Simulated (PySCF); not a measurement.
# m-xylene (C8H10): runs on many settings, part 2 of 2

PySCF 2.14.0. Atoms count from 0. The steps go on from the part before.

## (4) Spin-spin couplings: BLYP/IGLO-II

Job settings and geometry (Å):

```
{"job": {"kind": "j", "xc": "BLYP", "basis": "IGLO-II", "scf": {"aux": "def2-qzvpp-jkfit"}}, "charge": 0, "multiplicity": 1}
C     -2.415818    -1.105977     0.047797
C     -1.191965    -0.245528    -0.048522
C     -1.301471     1.110037    -0.329965
C     -0.170331     1.902470    -0.403082
C      1.080678     1.351561    -0.193455
C      1.213290     0.000024     0.097437
C      2.567617    -0.605470     0.313580
C      0.069627    -0.783668     0.164089
H     -3.210856    -0.720004    -0.586246
H     -2.781465    -1.120380     1.075330
H     -2.195748    -2.129971    -0.245554
H     -2.277267     1.545417    -0.491500
H     -0.264204     2.955944    -0.624645
H      1.962051     1.973916    -0.255702
H      2.513134    -1.443470     1.004728
H      2.968055    -0.973638    -0.631609
H      3.261816     0.132949     0.708005
H      0.164099    -1.837892     0.387659
```

Level: BLYP/IGLO-II indirect spin-spin coupling, non-relativistic, gas phase.

Standard output:

```text
final grid: 143384 points
cycle   1  E = -310.6736228304  dE =  8.929e-01  |g| = 6.809e-01  |ddm| = 3.731e+00
cycle   2  E = -310.5429420998  dE =  1.307e-01  |g| = 9.597e-01  |ddm| = 1.404e+00
cycle   3  E = -310.8005646665  dE = -2.576e-01  |g| = 5.484e-02  |ddm| = 9.642e-01
cycle   4  E = -310.8009526010  dE = -3.879e-04  |g| = 4.075e-02  |ddm| = 1.041e-01
cycle   5  E = -310.8013129714  dE = -3.604e-04  |g| = 1.310e-02  |ddm| = 3.693e-02
cycle   6  E = -310.8013437350  dE = -3.076e-05  |g| = 7.025e-03  |ddm| = 1.417e-02
cycle   7  E = -310.8013577432  dE = -1.401e-05  |g| = 7.361e-04  |ddm| = 6.123e-03
cycle   8  E = -310.8013578353  dE = -9.206e-08  |g| = 4.915e-04  |ddm| = 9.266e-04
cycle   9  E = -310.8013578938  dE = -5.847e-08  |g| = 5.210e-05  |ddm| = 3.701e-04
cycle  10  E = -310.8013578945  dE = -7.171e-10  |g| = 1.928e-05  |ddm| = 7.402e-05
converged SCF energy = -310.8013578945

Indirect spin-spin couplings (Hz)
  i      j    bonds     total        FC       PSO       DSO        SD
  0 C    1 C    1     40.641    41.459    -1.049     0.231         -
  0 C    2 C    2      4.476     4.764    -0.281    -0.007         -
  0 C    3 C    3      3.937     3.912     0.096    -0.071         -
  0 C    4 C    4     -0.604    -0.542     0.002    -0.064         -
  0 C    5 C    3      3.703     3.671     0.093    -0.061         -
  0 C    6 C    4      0.165     0.161     0.052    -0.047         -
  0 C    7 C    2      4.499     4.785    -0.284    -0.003         -
  0 C    8 H    1    123.856   122.169     0.992     0.695         -
  0 C    9 H    1    121.119   119.359     1.070     0.691         -
  0 C   10 H    1    123.805   122.112     0.996     0.697         -
  0 C   11 H    3      5.411     5.467    -0.103     0.047         -
  0 C   12 H    4      0.502     0.511     0.298    -0.306         -
  0 C   13 H    5      0.548     0.584     0.286    -0.321         -
  0 C   15 H    5      0.151     0.164     0.152    -0.164         -
  0 C   17 H    3      5.489     5.542    -0.122     0.068         -
  1 C    2 C    1     58.567    65.015    -6.723     0.276         -
  1 C    3 C    2      1.066     1.040     0.022     0.005         -
  1 C    4 C    3      7.107     6.762     0.328     0.017         -
  1 C    5 C    2      0.959     0.924     0.015     0.021         -
  1 C    6 C    3      3.702     3.669     0.094    -0.061         -
  1 C    7 C    1     59.130    65.639    -6.792     0.282         -
  1 C    8 H    2     -4.121    -3.956    -0.115    -0.050         -
  1 C    9 H    2     -5.198    -5.253     0.074    -0.019         -
  1 C   10 H    2     -4.123    -3.967    -0.107    -0.050         -
  1 C   11 H    2      1.667     2.915    -1.026    -0.222         -
  1 C   12 H    3      7.302     7.443     0.315    -0.456         -
  1 C   13 H    4     -0.699    -0.686     0.381    -0.395         -
  1 C   15 H    4     -1.341    -1.294     0.160    -0.208         -
  1 C   16 H    4      0.912     0.957     0.237    -0.282         -
  1 C   17 H    2      1.444     2.703    -1.069    -0.191         -
  2 C    3 C    1     58.429    64.905    -6.714     0.239         -
  2 C    4 C    2      0.143     0.216    -0.066    -0.007         -
  2 C    5 C    3      7.113     6.768     0.329     0.017         -
  2 C    6 C    4     -0.604    -0.542     0.002    -0.064         -
  2 C    7 C    2      2.460     2.419     0.037     0.004         -
  2 C    8 H    3      5.573     5.769    -0.326     0.130         -
  2 C    9 H    3      1.421     1.558     0.003    -0.140         -
  2 C   10 H    3      7.077     7.159     0.310    -0.392         -
  2 C   11 H    1    151.419   150.168     0.250     1.000         -
  2 C   12 H    2      1.972     3.174    -0.889    -0.314         -
  2 C   13 H    3      7.302     7.467     0.321    -0.485         -
  2 C   14 H    5      0.246     0.320     0.172    -0.246         -
  2 C   15 H    5      1.130     1.193     0.161    -0.224         -
  2 C   16 H    5      0.190     0.264     0.172    -0.246         -
  2 C   17 H    3      5.891     6.015     0.360    -0.484         -
  3 C    4 C    1     58.469    64.943    -6.713     0.238         -
  3 C    5 C    2      1.076     1.049     0.022     0.005         -
  3 C    6 C    3      3.937     3.912     0.095    -0.071         -
  3 C    7 C    3      6.505     6.218     0.278     0.009         -
  3 C    9 H    4     -1.320    -1.262     0.186    -0.243         -
  3 C   10 H    4      0.829     0.883     0.257    -0.311         -
  3 C   11 H    2      1.988     3.207    -0.909    -0.310         -
  3 C   12 H    1    151.019   149.896     0.193     0.930         -
  3 C   13 H    2      1.990     3.208    -0.909    -0.310         -
  3 C   14 H    4      0.818     0.872     0.256    -0.311         -
  3 C   15 H    4     -1.317    -1.260     0.186    -0.244         -
  3 C   17 H    4     -0.376    -0.377     0.430    -0.429         -
  4 C    5 C    1     58.578    65.025    -6.723     0.276         -
  4 C    6 C    2      4.486     4.775    -0.282    -0.007         -
  4 C    7 C    2      2.451     2.411     0.036     0.004         -
  4 C    8 H    5      0.193     0.267     0.172    -0.246         -
  4 C    9 H    5      1.130     1.193     0.161    -0.224         -
  4 C   10 H    5      0.241     0.315     0.172    -0.246         -
  4 C   11 H    3      7.300     7.465     0.321    -0.485         -
  4 C   12 H    2      1.968     3.171    -0.889    -0.314         -
  4 C   13 H    1    151.344   150.092     0.251     1.000         -
  4 C   14 H    3      7.056     7.138     0.310    -0.391         -
  4 C   15 H    3      1.421     1.559     0.005    -0.142         -
  4 C   16 H    3      5.584     5.780    -0.327     0.131         -
  4 C   17 H    3      5.885     6.008     0.360    -0.484         -
  5 C    6 C    1     40.661    41.479    -1.049     0.231         -
  5 C    7 C    1     59.039    65.550    -6.793     0.282         -
  5 C    8 H    4      0.905     0.949     0.237    -0.282         -
  5 C    9 H    4     -1.341    -1.293     0.160    -0.207         -
  5 C   11 H    4     -0.698    -0.685     0.381    -0.395         -
  5 C   12 H    3      7.307     7.448     0.315    -0.456         -
  5 C   13 H    2      1.658     2.905    -1.026    -0.221         -
  5 C   14 H    2     -4.132    -3.976    -0.106    -0.049         -
  5 C   15 H    2     -5.178    -5.233     0.075    -0.021         -
  5 C   16 H    2     -4.142    -3.977    -0.116    -0.049         -
  5 C   17 H    2      1.423     2.684    -1.071    -0.190         -
  6 C    7 C    2      4.498     4.784    -0.284    -0.003         -
  6 C    9 H    5      0.152     0.164     0.152    -0.164         -
  6 C   11 H    5      0.549     0.584     0.286    -0.321         -
  6 C   12 H    4      0.501     0.510     0.297    -0.306         -
  6 C   13 H    3      5.414     5.470    -0.103     0.047         -
  6 C   14 H    1    123.765   122.071     0.997     0.697         -
  6 C   15 H    1    121.183   119.423     1.069     0.691         -
  6 C   16 H    1    123.796   122.108     0.992     0.696         -
  6 C   17 H    3      5.489     5.542    -0.122     0.069         -
  7 C    8 H    3      7.336     7.414     0.307    -0.385         -
  7 C    9 H    3      1.413     1.553    -0.021    -0.118         -
  7 C   10 H    3      5.358     5.547    -0.330     0.140         -
  7 C   11 H    3      6.118     6.242     0.361    -0.485         -
  7 C   12 H    4     -0.940    -0.879     0.362    -0.423         -
  7 C   13 H    3      6.115     6.238     0.361    -0.485         -
  7 C   14 H    3      5.347     5.536    -0.329     0.140         -
  7 C   15 H    3      1.409     1.549    -0.022    -0.118         -
  7 C   16 H    3      7.357     7.435     0.307    -0.385         -
  7 C   17 H    1    149.075   147.796     0.202     1.077         -
  8 H    9 H    2    -14.154   -14.150     2.478    -2.482         -
  8 H   10 H    2    -10.972   -10.939     2.525    -2.558         -
  8 H   11 H    4     -0.258    -0.356    -1.442     1.539         -
  8 H   13 H    6     -0.359    -0.243     1.005    -1.121         -
  8 H   15 H    6     -0.309    -0.234     0.644    -0.719         -
  9 H   10 H    2    -14.183   -14.181     2.479    -2.482         -
  9 H   11 H    4     -1.249    -1.155     0.198    -0.292         -
  9 H   12 H    5      0.237     0.344     0.923    -1.030         -
  9 H   13 H    6     -1.112    -0.998     0.971    -1.085         -
  9 H   14 H    6     -0.241    -0.201     0.246    -0.286         -
  9 H   15 H    6     -0.764    -0.689     0.697    -0.772         -
  9 H   16 H    6     -0.307    -0.232     0.644    -0.719         -
  9 H   17 H    4     -1.255    -1.170     0.098    -0.183         -
 10 H   11 H    4     -0.157    -0.028     1.359    -1.488         -
 10 H   13 H    6     -0.382    -0.267     1.021    -1.136         -
 10 H   15 H    6     -0.239    -0.199     0.246    -0.286         -
 10 H   17 H    4     -0.268    -0.369    -1.489     1.589         -
 11 H   12 H    3      7.749     8.025     0.038    -0.314         -
 11 H   13 H    4      0.599     0.782     1.619    -1.803         -
 11 H   14 H    6     -0.386    -0.270     1.020    -1.136         -
 11 H   15 H    6     -1.112    -0.998     0.971    -1.085         -
 11 H   16 H    6     -0.357    -0.241     1.005    -1.121         -
 11 H   17 H    4      1.205     1.403     1.700    -1.898         -
 12 H   13 H    3      7.760     8.036     0.036    -0.312         -
 12 H   15 H    5      0.237     0.344     0.925    -1.032         -
 12 H   17 H    5      0.260     0.436     1.670    -1.845         -
 13 H   14 H    4     -0.161    -0.032     1.357    -1.485         -
 13 H   15 H    4     -1.246    -1.151     0.205    -0.299         -
 13 H   16 H    4     -0.250    -0.348    -1.446     1.543         -
 13 H   17 H    4      1.204     1.402     1.700    -1.898         -
 14 H   15 H    2    -14.220   -14.218     2.479    -2.481         -
 14 H   16 H    2    -10.982   -10.949     2.525    -2.558         -
 14 H   17 H    4     -0.272    -0.372    -1.488     1.589         -
 15 H   16 H    2    -14.128   -14.124     2.482    -2.486         -
 15 H   17 H    4     -1.253    -1.168     0.093    -0.178         -
```

Wall time 26 s (1 thread of AMD EPYC 9R14, shared host); peak memory 0.76 GiB.

In short: J(C2,H11) 151.4 Hz, J(C3,H12) 151.0 Hz, J(C7,H17) 149.1 Hz (means over like pairs).

## (5) TDDFT and polarisability: BHandHLYP/pcX-1

Settings changed since step 4:

```diff
@@ -1,2 +1,2 @@
-{"job": {"kind": "j", "xc": "BLYP", "basis": "IGLO-II", "scf": {"aux": "def2-qzvpp-jkfit"}}, "charge": 0, "multiplicity": 1}
+{"job": {"kind": "uv", "xc": "BHandHLYP", "basis": "pcX-1", "nstates": 1, "ntriplets": 2, "tda": false, "grid": 0, "scf": {"max_cycle": 64}}, "charge": 0, "multiplicity": 1}
 C     -2.415818    -1.105977     0.047797
```

Level: BHandHLYP/pcX-1.

Standard output:

```text
KeyError: 'Element h (Z=1) not found in basis pcX-1 version 1'
```

Run time: 0.01 s. Hardware: 1 thread of AMD EPYC 9R14, shared host.

Why it failed: The basis pcX-1 has no functions for an element of the molecule, so the input was refused before any integral. The remedy is to choose a basis that covers all elements.

## (6) Excited states and response: PBE00/pcSseg-0

Settings changed since step 5:

```diff
@@ -1,4 +1,4 @@
-{"job": {"kind": "uv", "xc": "BHandHLYP", "basis": "pcX-1", "nstates": 1, "ntriplets": 2, "tda": false, "grid": 0, "scf": {"max_cycle": 64}}, "charge": 0, "multiplicity": 1}
+{"job": {"kind": "uv", "xc": "PBE00", "basis": "pcSseg-0", "nstates": 6, "ntriplets": 2, "tda": true, "scf": {"max_cycle": 65}}, "charge": 0, "multiplicity": 1}
 C     -2.415818    -1.105977     0.047797
-C     -1.191965    -0.245528    -0.048522
+C     -1.436736    -0.417618    -0.029258
 C     -1.301471     1.110037    -0.329965
```

With the program's defaults for keys left out, this is: PBE00/pcSseg-0.

Standard output:

```text
KeyError: "LibXCFunctional: name 'PBE00' not found."
```

It took 0.27 s on 1 thread of AMD EPYC 9R14, shared host.

Why it failed: No functional is called PBE00: the name is misspelt. Besides, a bond was squeezed in this input. The remedy is to type the name correctly, and undo the other change.

## (7) Side by side: spin-spin couplings

Couplings (Hz), each a mean over the pairs like the one named, with basis size and wall time:

```tsv
run	C2–H11	C3–H12	C7–H17	C0–H8	C1–C7	C2–C3	C1–C2	functions	time
PBE0/6-31G*	152.7	152.2	150.6	141.6	89.8	88.8	87.9	132	14 s
BLYP/IGLO-II	151.4	151.0	149.1	122.9	59.1	58.4	58.6	236	26 s
```

## (8) Outcome

What follows sums up all 2 parts.

| quantity | value |
| --- | --- |
| shieldings of C, H (B97-2/pcSseg-0, water, a mean where the table joins atoms) | C1 51.5, C7 56.9, C3 58.9, C2 60.8, C0 168.9, H12 26.0, H17 26.1, H11 26.2 ppm and more |
| largest coupling of the table (PBE0/6-31G*) | ¹J(C,H) C2–H11, 152.7 Hz (mean over like pairs) |
| range of J(C2,H11), mean over like pairs | 151.4 to 152.7 Hz |
| property runs in this session | 5, of which 2 failed and 0 gave unsound results |

**Reading.** Single values in the summary come from the first sound run of each kind (B97-2/pcSseg-0; PBE0/6-31G*), which need not be the best level. NICS(1)zz of -26 ppm above the planar ring from C1 marks a diatropic (aromatic) ring current. In the run at PBE0/6-31G*, the largest coupling of the table is C2–H11 (mean over like pairs), 152.7 Hz, of which the Fermi-contact term gives 151.6 Hz. The coupling C2–H11, as a mean over pairs of its kind, runs from 151.4 Hz (BLYP/IGLO-II) to 152.7 Hz (PBE0/6-31G*). Couplings from bases without tight functions are rough.
